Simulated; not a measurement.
# Fm³⁺ in [Rn] 5f10.5 7s0.5: an all-electron calculation

What are the levels of the fermium ion Fm3+, how large are its shells, and how does its energy divide?

Program: a radial shooting solver on a logarithmic mesh, Libxc functionals. Level of theory: Dirac Kohn-Sham, PBE, spin-unpolarised, spherical densities, finite nucleus; open shells fill j = l - 1/2 first. These are calculated values, not measurements, unless marked.

## (1) The atom as given

* element: fermium (Z = 100)
* charge: +3
* electrons: 97
* configuration: [Rn] 5f10.5 7s0.5
* nuclear rms radius: 5.8852 fm

In the logs a row gives level, spin channel, occupation and eigenvalue; Etot, Ekin, Encl (electron-nucleus), Eh (Hartree) and Exc are energies, all in hartree; err is the last residual, it the number of iterations.

## (2) The run

Input:

```text
Z 100
configuration [Rn] 5f10.5 7s0.5
relativity Dirac
functional pbe,pbe
spin unpolarised
j_filling energy
nucleus finite rms 5.8852 fm
c 137.035999084
```

The run is started by

```bash
python run_ks.py task.json out
```

The same process makes all the runs of this session.

The log of the run:

```text
1s1/2   1   2.0000       -5224.68125269
2s1/2   1   2.0000       -1009.13323409
2p1/2   1   2.0000        -977.52820877
2p3/2   1   4.0000        -762.68912823
3s1/2   1   2.0000        -262.22300523
3p1/2   1   2.0000        -247.41147385
3p3/2   1   4.0000        -196.83978102
3d3/2   1   4.0000        -173.48510393
3d5/2   1   6.0000        -163.76755922
4s1/2   1   2.0000         -70.80472513
4p1/2   1   2.0000         -63.88296487
4p3/2   1   4.0000         -50.15436218
4d3/2   1   4.0000         -39.21353284
4d5/2   1   6.0000         -36.77584652
4f5/2   1   6.0000         -22.36011696
4f7/2   1   8.0000         -21.68303140
5s1/2   1   2.0000         -17.19999470
5p1/2   1   2.0000         -14.33315502
5p3/2   1   4.0000         -10.77539460
5d3/2   1   4.0000          -6.57023876
5d5/2   1   6.0000          -6.04205302
5f5/2   1   6.0000          -1.43029313
5f7/2   1   4.5000          -1.35193316
6s1/2   1   2.0000          -3.36689366
6p1/2   1   2.0000          -2.49040699
6p3/2   1   4.0000          -1.89908927
7s1/2   1   0.5000          -0.93894757
Etot -34879.37158164753
Ekin 44890.15065194129
Encl -91947.27800765034
Eh 12737.461446178422
Exc -559.7056721169001
err 8.923468970842989e-09
it 15
```

Run time: 0.19 s. Hardware: 1 thread of Arm Neoverse V2, shared host; peak memory 0.24 GiB.

Residual by iteration: 3.0e+01, 1.5e+01, 2.0e+00, 1.2e+00, 3.4e-01, 7.3e-02, 6.7e-03, 5.9e-03, 6.0e-04, 2.8e-04, 1.3e-04, 8.0e-06, 5.9e-08, 8.9e-09, 8.9e-09.

## (3) Radial structure

Radial moments (bohr):

| level | occupation | energy (eV) | <r> | outermost maximum (interpolated) | 90 % within | nodes |
| --- | --- | --- | --- | --- | --- | --- |
| 1s1/2 | 2 | -142171 | 0.01201 | 0.00692 | 0.0225 | 0 |
| 2s1/2 | 2 | -27460 | 0.04948 | 0.0425 | 0.0789 | 1 |
| 2p1/2 | 2 | -26600 | 0.03950 | 0.0295 | 0.0677 | 0 |
| 2p3/2 | 4 | -20754 | 0.05089 | 0.0396 | 0.0828 | 0 |
| 3s1/2 | 2 | -7135.5 | 0.1294 | 0.121 | 0.192 | 2 |
| 3p1/2 | 2 | -6732.4 | 0.1208 | 0.111 | 0.184 | 1 |
| 3p3/2 | 4 | -5356.3 | 0.1412 | 0.131 | 0.212 | 1 |
| 3d3/2 | 4 | -4720.8 | 0.1211 | 0.0998 | 0.188 | 0 |
| 3d5/2 | 6 | -4456.3 | 0.1270 | 0.105 | 0.196 | 0 |
| 4s1/2 | 2 | -1926.7 | 0.2792 | 0.268 | 0.400 | 3 |
| 4p1/2 | 2 | -1738.3 | 0.2760 | 0.263 | 0.400 | 2 |
| 4p3/2 | 4 | -1364.8 | 0.3147 | 0.300 | 0.454 | 2 |
| 4d3/2 | 4 | -1067.1 | 0.3084 | 0.286 | 0.456 | 1 |
| 4d5/2 | 6 | -1000.7 | 0.3195 | 0.297 | 0.471 | 1 |
| 4f5/2 | 6 | -608.45 | 0.3022 | 0.248 | 0.464 | 0 |
| 4f7/2 | 8 | -590.03 | 0.3075 | 0.252 | 0.471 | 0 |
| 5s1/2 | 2 | -468.04 | 0.5674 | 0.544 | 0.800 | 4 |
| 5p1/2 | 2 | -390.03 | 0.5841 | 0.555 | 0.830 | 3 |
| 5p3/2 | 4 | -293.21 | 0.6651 | 0.629 | 0.945 | 3 |
| 5d3/2 | 4 | -178.79 | 0.7262 | 0.665 | 1.05 | 2 |
| 5d5/2 | 6 | -164.41 | 0.7537 | 0.688 | 1.09 | 2 |
| 6s1/2 | 2 | -91.618 | 1.236 | 1.14 | 1.75 | 5 |
| 6p1/2 | 2 | -67.767 | 1.361 | 1.22 | 1.95 | 4 |
| 6p3/2 | 4 | -51.677 | 1.602 | 1.43 | 2.30 | 4 |
| 5f5/2 | 6 | -38.920 | 1.033 | 0.811 | 1.63 | 1 |
| 5f7/2 | 4.5 | -36.788 | 1.063 | 0.827 | 1.68 | 1 |
| 7s1/2 | 0.5 | -25.550 | 2.903 | 2.66 | 4.10 | 6 |

The radial density on a logarithmic grid:

| r (bohr) | 4πr²ρ (e/bohr) |
| --- | --- |
| 0.000585 | 18.77 |
| 0.000939 | 33.90 |
| 0.00149 | 57.70 |
| 0.00237 | 91.61 |
| 0.00381 | 131.5 |
| 0.00605 | 160.1 |
| 0.00963 | 158.7 |
| 0.0154 | 141.6 |
| 0.0245 | 166.5 |
| 0.0390 | 197.0 |
| 0.0626 | 161.6 |
| 0.0995 | 194.5 |
| 0.158 | 138.0 |
| 0.254 | 146.6 |
| 0.404 | 70.06 |
| 0.642 | 49.62 |
| 1.03 | 24.25 |
| 1.64 | 8.442 |
| 2.60 | 1.089 |
| 4.17 | 0.07970 |

Slater integrals of the outer shells (eV):

| integral | shells | value |
| --- | --- | --- |
| F0 | 7s1/2, 7s1/2 | 8.428 |
| F0 | 7s1/2, 5f7/2 | 10.574 |
| G3 | 7s1/2, 5f7/2 | 0.663 |
| F0 | 7s1/2, 5f5/2 | 10.603 |
| G3 | 7s1/2, 5f5/2 | 0.632 |
| F0 | 7s1/2, 6p3/2 | 10.045 |
| G1 | 7s1/2, 6p3/2 | 1.432 |
| F0 | 5f7/2, 5f7/2 | 23.303 |
| F2 | 5f7/2, 5f7/2 | 11.573 |
| F4 | 5f7/2, 5f7/2 | 7.563 |

X-ray form factor f at sin θ/λ (1/Å): 0.05: 96.08, 0.15: 89.71, 0.25: 80.56, 0.4: 67.46, 0.6: 54.68, 1: 39.27, 1.5: 27.98.

## (4) What came out

```
                        quantity                   value
                    total energy     -34879.3716 hartree
exchange-correlation share of it                  1.60 %
                            −T/E                  1.2870
          highest occupied level       7s1/2, -25.550 eV
    most extended occupied level  7s1/2, <r> = 2.90 bohr
 radius at density 0.001 e/bohr³               3.68 bohr
    maxima of the radial density                       4
```

What this shows: 7 principal shells are occupied and 4 maxima appear in the radial density; where shells overlap, one shows as a shoulder or not at all. Relativity lifts −T/E to 1.287. This is not the tabulated ground configuration, so its levels and sizes aren't those of the ground state, and no measured value stands beside it.
